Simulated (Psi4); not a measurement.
# C2H4Sn (SMILES [H][Sn]([H])([H])[C]#C): HSE06/def2-SVP (core potential)

What is the energy change on altering one bond length of C2H4Sn at HSE06/def2-SVP (core potential)? 

The calculation is run with Psi4 1.11.

2 further runs of the same task are left out: 1 that didn't finish, 1 set aside as unsound or not needed.

## (1) The molecule

C2H4Sn: 7 atoms, total charge 0, spin state singlet. As SMILES, `[H][Sn]([H])([H])[C]#C`. The shape comes from GFN2-xTB, which is rough for such elements, and wasn't checked as a minimum.

Bond lengths: Sn1–C2 2.060 Å, C2–C3 1.201 Å, C3–H4 1.053 Å, Sn1–H5 1.651 Å, Sn1–H6 1.651 Å, Sn1–H7 1.651 Å. Angles: Sn1–C2–C3 179.6°, C2–Sn1–H5 108.4°, C2–Sn1–H6 108.7°, C2–Sn1–H7 108.7°, C2–C3–H4 179.9°, H5–Sn1–H6 110.5°, H5–Sn1–H7 110.1°, H6–Sn1–H7 110.4°.

## (2) The energy at HSE06/def2-SVP (core potential)

Input file c2h4sn.inp:

```
memory 1600 MB

molecule {
  Sn    -0.007330    -0.006120    -1.150470
  C     -0.001510     0.004980     0.909150
  C      0.009030     0.014060     2.110210
  H      0.020010     0.019930     3.162790
  H      1.557680    -0.008800    -1.676400
  H     -0.793740     1.343520    -1.685320
  H     -0.784140    -1.367570    -1.669960
  symmetry c1
  no_reorient
  no_com
}

set globals {
  puream true
  e_convergence 1e-09
  d_convergence 1e-08
  scf_type pk
  dft_radial_points 99
  dft_spherical_points 590
}

E, wfn = energy('hse06/def2-SVP', return_wfn=True)
oeprop(wfn, 'LOWDIN_CHARGES', 'WIBERG_LOWDIN_INDICES', 'MAYER_INDICES')
```

Launch:

```
$ psi4 c2h4sn.inp c2h4sn.out -n 1
```

c2h4sn.out:

```text
[...]
    !!!  WARNING: ECP capability is in beta. Please check occupations closely.  !!!
[...]
  Running in c1 symmetry.
[...]
  Nuclear repulsion =  105.845549791734229
[...]
  Multiplicity = 1
[...]
  Nalpha       = 19
  Nbeta        = 19
[...]
    Number of basis functions: 74
[...]
   @RKS iter   1:  -292.45157096488407   -1.35597e+00   7.59346e-03 ADIIS/DIIS
[...]
   @RKS iter  10:  -292.65312369062110   -4.20641e-12   2.48721e-09 DIIS
[...]
    Orbital Energies [Eh]
    ---------------------
    Doubly Occupied:
       1A    -10.220152     2A    -10.212313     3A     -5.136347
       4A     -3.469922     5A     -3.468295     6A     -3.468286
       7A     -1.038579     8A     -1.036264     9A     -1.036249
      10A     -1.030521    11A     -1.030507    12A     -0.740396
      13A     -0.561170    14A     -0.518018    15A     -0.370089
      16A     -0.338000    17A     -0.337620    18A     -0.280970
      19A     -0.280899
[...]
  @RKS Final Energy:  -292.65312369062110
   => Energetics <=
    Nuclear Repulsion Energy =            105.8455497917342285
    One-Electron Energy =                -691.0240382111345525
    Two-Electron Energy =                 316.1375244996781362
    DFT Exchange-Correlation Energy =     -23.6121597708989235
    Empirical Dispersion Energy =           0.0000000000000000
    VV10 Nonlocal Energy =                  0.0000000000000000
    Total Energy =                       -292.6531236906211006
[...]
 Multipole Moments:
 ------------------------------------------------------------------------------------
     Multipole            Electronic (a.u.)      Nuclear  (a.u.)        Total (a.u.)
 ------------------------------------------------------------------------------------
 L = 1.  Multiply by 2.5417464519 to convert [e a0] to [Debye]
 Dipole X            :          0.2208574           -0.2198318            0.0010256
 Dipole Y            :          0.0654905           -0.0629657            0.0025249
 Dipole Z            :         17.0403652          -17.1267202           -0.0863549
 Magnitude           :                                                    0.0863979
[...]
```

It took 27 s on 1 thread of Intel Xeon Platinum 8488C (Sapphire Rapids), shared host; peak memory 0.99 GiB.

## (3) The distorted shape: energy and forces at HSE06/def2-SVP (core potential)

Input file calc.dat:

```
memory 1600 mb

molecule m {
  0 1
  Sn     0.228597    -0.411019    -0.990012
  C      0.234417    -0.399919     1.069608
  C      0.244957    -0.390839     2.270668
  H      0.255937    -0.384969     3.323248
  H      1.793607    -0.413699    -1.515942
  H     -0.793740     1.343520    -1.685320
  H     -0.548213    -1.772469    -1.509502
  symmetry c1
}

set puream true
set e_convergence 1e-09
set d_convergence 1e-08
set scf_type pk
set dft_radial_points 99
set dft_spherical_points 590

gradient('hse06/def2-SVP')
```

Launch:

```
$ psi4 -n 1 calc.dat calc.out
```

calc.out:

```text
[...]
    !!!  WARNING: ECP capability is in beta. Please check occupations closely.  !!!
[...]
  Running in c1 symmetry.
[...]
  Nuclear repulsion =  103.979718286914434
[...]
  Multiplicity = 1
[...]
  Nalpha       = 19
  Nbeta        = 19
[...]
    Number of basis functions: 74
[...]
   @RKS iter   1:  -292.36679084847913   -1.41338e+00   8.56879e-03 DIIS/ADIIS
[...]
   @RKS iter  11:  -292.62533667042845   -4.05862e-11   3.22069e-09 DIIS
[...]
    Orbital Energies [Eh]
    ---------------------
    Doubly Occupied:
       1A    -10.226942     2A    -10.218721     3A     -5.147665
       4A     -3.480784     5A     -3.480017     6A     -3.479076
       7A     -1.048659     8A     -1.046716     9A     -1.043259
      10A     -1.041024    11A     -1.040933    12A     -0.746449
      13A     -0.561162    14A     -0.517457    15A     -0.373462
      16A     -0.344635    17A     -0.310155    18A     -0.286909
      19A     -0.276435
[...]
  @RKS Final Energy:  -292.62533667042845
   => Energetics <=
    Nuclear Repulsion Energy =            103.9797182869144336
    One-Electron Energy =                -687.0864355130786407
    Two-Electron Energy =                 314.0339061356925754
    DFT Exchange-Correlation Energy =     -23.5525255799568747
    Empirical Dispersion Energy =           0.0000000000000000
    VV10 Nonlocal Energy =                  0.0000000000000000
    Total Energy =                       -292.6253366704284531
[...]
 Multipole Moments:
 ------------------------------------------------------------------------------------
     Multipole            Electronic (a.u.)      Nuclear  (a.u.)        Total (a.u.)
 ------------------------------------------------------------------------------------
 L = 1.  Multiply by 2.5417464519 to convert [e a0] to [Debye]
 Dipole X            :          0.3342786           -0.1673353            0.1669432
 Dipole Y            :         -1.0373161            0.7557121           -0.2816040
 Dipole Z            :        -32.8528045           32.9354792            0.0826747
 Magnitude           :                                                    0.3376477
[...]
  -Total Gradient:
     Atom            X                  Y                   Z
    ------   -----------------  -----------------  -----------------
       1        0.030504750458    -0.052203110899     0.015042482714
       2        0.001154015481    -0.001406752835     0.023467297455
       3       -0.000124340438    -0.000082333569    -0.014821258635
       4       -0.000163480527    -0.000067649600    -0.019019682895
       5       -0.016894975499    -0.002659002304     0.006358303889
       6       -0.025140721143     0.043115296716    -0.017136161827
       7        0.010667310137     0.013299096027     0.006118026417
[...]
```

Run time: 37 s. Hardware: 1 thread of Intel Xeon Platinum 8488C (Sapphire Rapids), shared host; peak memory 0.99 GiB.

## (4) Outcome

At HSE06/def2-SVP (core potential):

| quantity | value |
| --- | --- |
| first shape: total energy | -292.65312 Eh |
| first shape: dipole moment | 0.22 D |
| first shape: HOMO energy | -7.64 eV |
| first shape: LUMO energy | 0.03 eV |
| first shape: HOMO–LUMO gap | 7.67 eV |
| distorted shape: total energy | -292.62534 Eh |
| distorted shape: dipole moment | 0.86 D |
| distorted shape: HOMO energy | -7.52 eV |
| distorted shape: LUMO energy | -1.38 eV |
| distorted shape: HOMO–LUMO gap | 6.14 eV |
| distorted shape: largest force on an atom | 3.204 eV/Å |
| energy change with the Sn1–H6 bond stretched from 1.651 to 2.146 Å | 0.756 eV |

**Reading.** With the Sn1–H6 bond stretched from 1.651 to 2.146 Å the energy rises by 0.76 eV (73.0 kJ/mol). The first shape isn't relaxed at this level, so the change isn't measured from a minimum.
